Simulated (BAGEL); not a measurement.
# CH5AsB (SMILES [CH2]B[AsH2]) at UHF/6-31G(d) (density fitting with qzvpp-jkfit, spherical functions)

What is the electronic atomisation energy of CH5AsB at UHF/6-31G* (density fitting with qzvpp-jkfit, spherical functions)? 

Program for the calculation: BAGEL 1.2.2.

24 further runs of the same task are left out: 3 that didn't finish, 21 set aside as unsound or not needed.

## 1. The molecule

CH5AsB has 8 atoms, charge 0, and is taken as a doublet. SMILES: `[CH2]B[AsH2]`. Geometry: a GFN2-xTB relaxation, a rough one for these elements and not checked as a minimum. This is one conformer, not always the lowest.

Bond lengths: C1–B2 1.457 Å, B2–As3 2.036 Å, C1–H4 1.083 Å, C1–H5 1.082 Å, B2–H6 1.173 Å, As3–H7 1.502 Å, As3–H8 1.503 Å. Angles: C1–B2–As3 117.1°, C1–B2–H6 127.1°, As3–B2–H6 115.8°, B2–C1–H4 124.2°, B2–C1–H5 123.4°, B2–As3–H7 97.8°, B2–As3–H8 99.7°, H4–C1–H5 112.1°, H7–As3–H8 90.6°.

## 2. A single-point energy at UHF/6-31G(d) (density fitting with qzvpp-jkfit, spherical functions)

File input.json:

```json
{ "bagel": [

{
  "title": "molecule",
  "basis": "6-31gs.json",
  "df_basis": "qzvpp-jkfit",
  "angstrom": "true",
  "geometry": [
    { "atom": "C", "xyz": [   -0.521360,    0.998320,   -0.757340 ] },
    { "atom": "B", "xyz": [   -0.619880,    0.142980,    0.417470 ] },
    { "atom": "As", "xyz": [    0.398950,   -1.618990,    0.370340 ] },
    { "atom": "H", "xyz": [   -0.296260,    0.639760,   -1.754510 ] },
    { "atom": "H", "xyz": [   -0.572310,    2.077980,   -0.714280 ] },
    { "atom": "H", "xyz": [   -1.187960,    0.377220,    1.416660 ] },
    { "atom": "H", "xyz": [    1.272720,   -1.381050,    1.568210 ] },
    { "atom": "H", "xyz": [    1.526080,   -1.236210,   -0.546540 ] }
  ]
},
{
  "title": "uhf",
  "nopen": 1
},
{
  "title": "print",
  "file": "orbitals.molden",
  "orbitals": "true"
}

]}
```

The basis set 6-31G* is read from a file made from the Basis Set Exchange's data (not shown).

Started as:

```console
$ BAGEL_NUM_THREADS=1 BAGEL input.json > input.out
```

Output:

```text
* using 1 threads per process

  ===============================================================
  ===============================================================

  *** Geometry ***

  { "atom" : "C", "xyz" : [     -0.985228,      1.886551,     -1.431165 ] },
  { "atom" : "B", "xyz" : [     -1.171403,      0.270193,      0.788904 ] },
  { "atom" : "As", "xyz" : [      0.753906,     -3.059448,      0.699841 ] },
  { "atom" : "H", "xyz" : [     -0.559850,      1.208971,     -3.315543 ] },
  { "atom" : "H", "xyz" : [     -1.081509,      3.926813,     -1.349794 ] },
  { "atom" : "H", "xyz" : [     -2.244919,      0.712842,      2.677099 ] },
  { "atom" : "H", "xyz" : [      2.405092,     -2.609806,      2.963487 ] },
  { "atom" : "H", "xyz" : [      2.883873,     -2.336098,     -1.032811 ] },

  Number of auxiliary basis functions:      506

  Since a DF basis is specified, we compute 2- and 3-index integrals:
    o Being stored without compression. Storage requirement is 0.020 GB

  Number of basis functions:       70
  Number of electrons      :       49

    * METHOD: MOLECULE                             0.29

  *** Open-shell HF ***

  === Nuclear Repulsion ===
   145.6833967713

      * DIIS with orbital gradients will be used.

  === UHF iteration (6-31gs.json) ===
      0      -2299.18872728          0.02674971           0.13
      1      -2299.27469094          0.01144190           0.13
      2      -2299.29420609          0.00469799           0.14
      3      -2299.29965285          0.00200884           0.14
      4      -2299.30300630          0.00105010           0.13
      5      -2299.30407067          0.00059682           0.13
      6      -2299.30445902          0.00020419           0.13
      7      -2299.30453343          0.00011225           0.13
      8      -2299.30457305          0.00005144           0.13
      9      -2299.30458212          0.00003067           0.13
     10      -2299.30458634          0.00001530           0.13
     11      -2299.30458724          0.00000744           0.13
     12      -2299.30458735          0.00000400           0.12
     13      -2299.30458738          0.00000200           0.12
     14      -2299.30458739          0.00000115           0.12
     15      -2299.30458740          0.00000043           0.13
     16      -2299.30458740          0.00000023           0.13
     17      -2299.30458740          0.00000012           0.13
     18      -2299.30458740          0.00000007           0.13
     19      -2299.30458740          0.00000003           0.12
     20      -2299.30458740          0.00000002           0.12
     21      -2299.30458740          0.00000001           0.12
    * SCF iteration converged.

    * S^2 (UHF) is 0.7659

    * Permanent dipole moment:
           (    0.030099,    -0.700680,     0.263058) a.u.

    * METHOD: UHF                                  3.08

    * METHOD: PRINT                                0.01

  ===============================================================
```

Run time: 3.6 s. Hardware: 1 thread of Arm Neoverse V1, shared host; peak memory 0.11 GiB.

## 3. The As atom at the same level

File input.json:

```json
{ "bagel" : [

{
  "title" : "molecule",
  "basis" : "6-31gs.json",
  "df_basis" : "qzvpp-jkfit",
  "angstrom" : "true",
  "geometry" : [
    { "atom" : "As", "xyz" : [       0.000000,       0.000000,       0.000000 ] }
  ]
},

{
  "title" : "uhf",
  "nopen" : 3
},

{
  "title" : "print",
  "file" : "orbitals.molden",
  "orbitals" : "true"
}

]}
```

The basis set 6-31G* is read from a file made from the Basis Set Exchange's data (not shown).

Run the same way, it converges to -2233.90219 Eh (log not shown).

## 4. The B atom

File calc.json:

```json
{ "bagel" : [

{
  "title" : "molecule",
  "basis" : "6-31gs.json",
  "df_basis" : "qzvpp-jkfit",
  "angstrom" : true,
  "geometry" : [
    { "atom" : "B", "xyz" : [    0.000000,    0.000000,    0.000000 ] }
  ]
},
{
  "title" : "uhf",
  "nopen" : 1
},
{
  "title" : "print",
  "file" : "orbitals.molden",
  "orbitals" : true
}

]}
```

The basis set 6-31G* is read from a file made from the Basis Set Exchange's data (not shown).

Run the same way, it converges to -24.52197 Eh (log not shown).

## 5. The C atom

File calc.json:

```json
{ "bagel": [

{
  "title": "molecule",
  "basis": "6-31gs.json",
  "df_basis": "qzvpp-jkfit",
  "angstrom": true,
  "geometry": [
    { "atom": "C", "xyz": [       0.000000,       0.000000,       0.000000 ] }
  ]
},

{
  "title": "uhf",
  "nopen": 2
},

{
  "title": "print",
  "file": "orbitals.molden",
  "orbitals": true
}

]}
```

The basis set 6-31G* is read from a file made from the Basis Set Exchange's data (not shown).

Run the same way, it converges to -37.68057 Eh (log not shown).

## 6. The H atom, same level

File hf.json:

```json
{ "bagel" : [

{
  "title" : "molecule",
  "basis" : "6-31gs.json",
  "df_basis" : "qzvpp-jkfit",
  "angstrom" : true,
  "geometry" : [
    { "atom" : "H", "xyz" : [    0.000000,    0.000000,    0.000000 ] }
  ]
},
{ "title" : "uhf", "nopen" : 1 },
{ "title" : "print", "file" : "orbitals.molden", "orbitals" : true }

]}
```

The basis set 6-31G* is read from a file made from the Basis Set Exchange's data (not shown).

Run the same way, it converges to -0.49823 Eh (log not shown).

## 7. Outcome

At UHF/6-31G* (density fitting with qzvpp-jkfit, spherical functions):

| quantity | value |
| --- | --- |
| molecule: total energy | -2299.30459 Eh |
| molecule: dipole moment | 1.90 D |
| molecule: ⟨S²⟩ | 0.766 |
| As atom: total energy | -2233.90219 Eh |
| As atom: dipole moment | 0.00 D |
| As atom: ⟨S²⟩ | 3.751 |
| B atom: total energy | -24.52197 Eh |
| B atom: dipole moment | 0.00 D |
| B atom: ⟨S²⟩ | 0.754 |
| C atom: total energy | -37.68057 Eh |
| C atom: dipole moment | 0.00 D |
| C atom: ⟨S²⟩ | 2.005 |
| H atom: total energy | -0.49823 Eh |
| H atom: dipole moment | 0.00 D |
| H atom: ⟨S²⟩ | 0.750 |
| electronic atomisation energy | 19.284 eV |

In words: Taking the molecule apart into free atoms costs 19.28 eV (1861 kJ/mol), before zero-point energy and without spin-orbit coupling. Hartree–Fock lacks the correlation of the bonding pairs, which as a rule makes this value much too low; in minimal bases other errors can mask that.
